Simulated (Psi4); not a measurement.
# UPBE/6-31G(d) (spherical functions, sweep point 4) run of VO2 (SMILES [O]=[V]=[O]), part 2 of 2

Psi4 1.11.

## (3) The singlet cation at the same level

Input file calc.py:

```python
import psi4

psi4.set_memory('1600 MB')
psi4.set_num_threads(1)
psi4.core.set_output_file('o2v.out', False)

molecule = psi4.geometry("""
1 1
V      0.00833369    -0.01086593    -1.10373234
O      2.35609163    -0.03530008     0.57016817
O     -2.36442533     0.04616601     0.53354527
units au
symmetry c1
""")

psi4.set_options({
    'puream': True,
    'scf_type': 'pk',
    'dft_radial_points': 50,
    'dft_spherical_points': 194,
})

result, w = psi4.energy('pbe/6-31G*', molecule=molecule, return_wfn=True)
print(f'pbe/6-31G* energy: {result:.10f} Eh')
```

The run is started by

```console
$ python calc.py
```

o2v.out:

```text
=> Loading Basis Set <=

    Name: 6-31G*
    Role: ORBITAL
    Keyword: BASIS

         ---------------------------------------------------------
                                   SCF
                              RKS Reference
                        1 Threads,   1525 MiB Core
         ---------------------------------------------------------

  ==> Geometry <==

    Molecular point group: c1
    Full point group: Cs

    Geometry (in Bohr), charge = 1, multiplicity = 1:

       Center              X                  Y                   Z               Mass
    ------------   -----------------  -----------------  -----------------  -----------------
         V           -0.004930032417    -0.638636093060    -0.000000000000    50.943957040000
         O           -2.352758829672     1.035343365798    -0.000000000000    15.994914619570
         O            2.368461030380     0.998718738494     0.000000000000    15.994914619570

  Running in c1 symmetry.

  Rotational constants: A =      1.11750  B =      0.33768  C =      0.25932 [cm^-1]
  Rotational constants: A =  33501.93479  B =  10123.44711  C =   7774.26008 [MHz]
  Nuclear repulsion =  141.180859244016830

  Charge       = 1
  Multiplicity = 1
  Electrons    = 38
  Nalpha       = 19
  Nbeta        = 19

  ==> Algorithm <==

  SCF Algorithm Type is PK.
  DIIS enabled.
  MOM disabled.
  Fractional occupation disabled.
  Guess Type is SAD.
  Energy threshold   = 1.00e-06
  Density threshold  = 1.00e-06
  Integral threshold = 1.00e-12

  ==> Primary Basis <==

  Basis Set: 6-31G*
    Blend: 6-31G*
    Number of shells: 24
    Number of basis functions: 62
    Number of Cartesian functions: 69
    Spherical Harmonics?: true
    Max angular momentum: 3

  ==> DFT Potential <==

   => LibXC <=

    Version 7.1.2

   => Composite Functional: PBE <=

    PBE GGA Exchange-Correlation Functional

    Deriv               =              1
    GGA                 =           TRUE
    Meta                =          FALSE

    Exchange Hybrid     =          FALSE
    MP2 Hybrid          =          FALSE

   => Exchange Functionals <=

    1.0000     XC_GGA_X_PBE

   => Correlation Functionals <=

    1.0000     XC_GGA_C_PBE

   => LibXC Density Thresholds  <==

    XC_GGA_C_PBE:  1.00E-12
    XC_GGA_X_PBE:  1.00E-15

   => Molecular Quadrature <=

    Radial Scheme          =       TREUTLER
    Pruning Scheme         =           NONE
    Nuclear Scheme         =       TREUTLER

    Blocking Scheme        =         OCTREE
    BS radius alpha        =              1
    Pruning alpha          =              1
    Radial Points          =             50
    Spherical Points       =            194
    Total Points           =          28584
    Total Blocks           =            285
    Max Points             =            256
    Max Functions          =             61
    Weights Tolerance      =       1.00E-15

  ==> Integral Setup <==

  Using in-core PK algorithm.
   Calculation information:
      Number of atoms:                   3
      Number of AO shells:              24
      Number of primitives:             73
      Number of atomic orbitals:        69
      Number of basis functions:        62

      Integral cutoff                 1.00e-12
      Number of threads:                 1

  Performing in-core PK
  Using 3816162 doubles for integral storage.
  We computed 43950 shell quartets total.
  Whereas there are 45150 unique shell quartets.

  ==> DiskJK: Disk-Based J/K Matrices <==

    J tasked:                  Yes
    K tasked:                   No
    wK tasked:                  No
    Memory [MiB]:             1098
    Schwarz Cutoff:          1E-12

  Cached 100.0% of DFT collocation blocks in 0.045 [GiB].

  Minimum eigenvalue in the overlap matrix is 2.4116800647E-02.
  Reciprocal condition number of the overlap matrix is 7.4423577824E-03.
    Using symmetric orthogonalization.

  ==> Pre-Iterations <==

  SCF Guess: Superposition of Atomic Densities via on-the-fly atomic UHF (no occupation information).

   -------------------------
    Irrep   Nso     Nmo
   -------------------------
     A         62      62
   -------------------------
    Total      62      62
   -------------------------

  ==> Iterations <==

                        Total Energy        Delta E     RMS |[F,P]|

   @RKS iter SAD: -1093.33605318750074   -1.09334e+03   0.00000e+00
   @RKS iter   1: -1093.41877550415666   -8.27223e-02   1.57968e-02 DIIS/ADIIS
   @RKS iter   2: -1078.64957332644440    1.47692e+01   9.18258e-02 DIIS/ADIIS
   @RKS iter   3: -1092.02237719821255   -1.33728e+01   3.90978e-02 DIIS/ADIIS
   @RKS iter   4: -1093.64280459496194   -1.62043e+00   8.90240e-03 DIIS/ADIIS
   @RKS iter   5: -1093.73898955309983   -9.61850e-02   3.74432e-04 DIIS/ADIIS
   @RKS iter   6: -1093.73913391435917   -1.44361e-04   1.75894e-04 DIIS/ADIIS
   @RKS iter   7: -1093.73914865330084   -1.47389e-05   1.38452e-04 DIIS/ADIIS
   @RKS iter   8: -1093.73916080182426   -1.21485e-05   9.33513e-05 DIIS
   @RKS iter   9: -1093.73917394357682   -1.31418e-05   3.67100e-06 DIIS
   @RKS iter  10: -1093.73917395952139   -1.59446e-08   1.10432e-06 DIIS
   @RKS iter  11: -1093.73917396093952   -1.41813e-09   3.63617e-07 DIIS
  Energy and wave function converged.

  ==> Post-Iterations <==

   Electrons on quadrature grid:
      Ntotal   =   37.9997667280 ; deviation = -2.333e-04

    Orbital Energies [Eh]
    ---------------------

    Doubly Occupied:

       1A   -196.003081     2A    -22.177360     3A    -19.070274
       4A    -19.070247     5A    -18.758310     6A    -18.757235
       7A    -18.752766     8A     -2.831525     9A     -1.921933
      10A     -1.915334    11A     -1.900886    12A     -1.102170
      13A     -1.087880    14A     -0.635913    15A     -0.624831
      16A     -0.615432    17A     -0.595366    18A     -0.579585
      19A     -0.524221

    Virtual:

      20A     -0.426312    21A     -0.423975    22A     -0.378484
      23A     -0.365235    24A     -0.282406    25A     -0.242309
      26A     -0.183563    27A     -0.128489    28A     -0.124651
      29A     -0.065218    30A     -0.030877    31A      0.055653
      32A      0.066908    33A      0.575233    34A      0.586421
      35A      0.595699    36A      0.614296    37A      0.616623
      38A      0.724635    39A      0.755051    40A      0.767318
      41A      0.767971    42A      0.830850    43A      0.936042
      44A      1.024411    45A      1.144499    46A      1.273456
      47A      1.282485    48A      1.307047    49A      1.381511
      50A      1.429814    51A      1.445858    52A      1.513004
      53A      1.565528    54A      1.682824    55A      1.704882
      56A      1.873012    57A      1.985718    58A      1.989593
      59A      2.236303    60A      2.365153    61A      2.409014
      62A      2.498041

    Final Occupation by Irrep:
              A
    DOCC [    19 ]
    NA   [    19 ]
    NB   [    19 ]

  @RKS Final Energy: -1093.73917396093952

   => Energetics <=

    Nuclear Repulsion Energy =            141.1808592440168297
    One-Electron Energy =               -1772.3220130111399158
    Two-Electron Energy =                 599.2030875971893238
    DFT Exchange-Correlation Energy =     -61.8011077910057409
    Empirical Dispersion Energy =           0.0000000000000000
    VV10 Nonlocal Energy =                  0.0000000000000000
    Total Energy =                      -1093.7391739609395245

Computation Completed

Properties will be evaluated at   0.000000,   0.000000,   0.000000 [a0]

Properties computed using the SCF density matrix

 Multipole Moments:

 ------------------------------------------------------------------------------------
     Multipole            Electronic (a.u.)      Nuclear  (a.u.)        Total (a.u.)
 ------------------------------------------------------------------------------------

 L = 1.  Multiply by 2.5417464519 to convert [e a0] to [Debye]
 Dipole X            :         -0.0265783            0.0122269           -0.0143515
 Dipole Y            :         -3.4493114            1.5838667           -1.8654447
 Dipole Z            :         -0.0000000            0.0000000           -0.0000000
 Magnitude           :                                                    1.8654999

 ------------------------------------------------------------------------------------

	total time  =          3 seconds =       0.05 minutes
```

On the terminal:

```text
pbe/6-31G* energy: -1093.7391739609 Eh
```

Wall time 6.3 s (1 thread of Intel Xeon Platinum 8259CL at 2.50GHz (Skylake/Cascade Lake), shared host); peak memory 0.28 GiB.

## (4) What came out

The summary covers parts 1 to 2.

Level: UPBE/6-31G* (spherical functions, sweep point 4).

```
                                          quantity           value
                         doublet VO2: total energy  -1094.02626 Eh
                        doublet VO2: dipole moment          3.60 D
   doublet VO2: HOMO energy (highest over α and β)        -4.51 eV
    doublet VO2: LUMO energy (lowest over α and β)        -3.87 eV
                                 doublet VO2: ⟨S²⟩           0.757
                      singlet cation: total energy  -1093.73917 Eh
                       singlet cation: HOMO energy       -14.26 eV
                       singlet cation: LUMO energy       -11.60 eV
                     singlet cation: HOMO–LUMO gap         2.66 eV
vertical ionisation energy (to the singlet cation)        7.812 eV
```

Removing an electron at fixed nuclei costs 7.81 eV (180 kcal/mol). Only the singlet of the ionised species was computed; a triplet could lie lower.
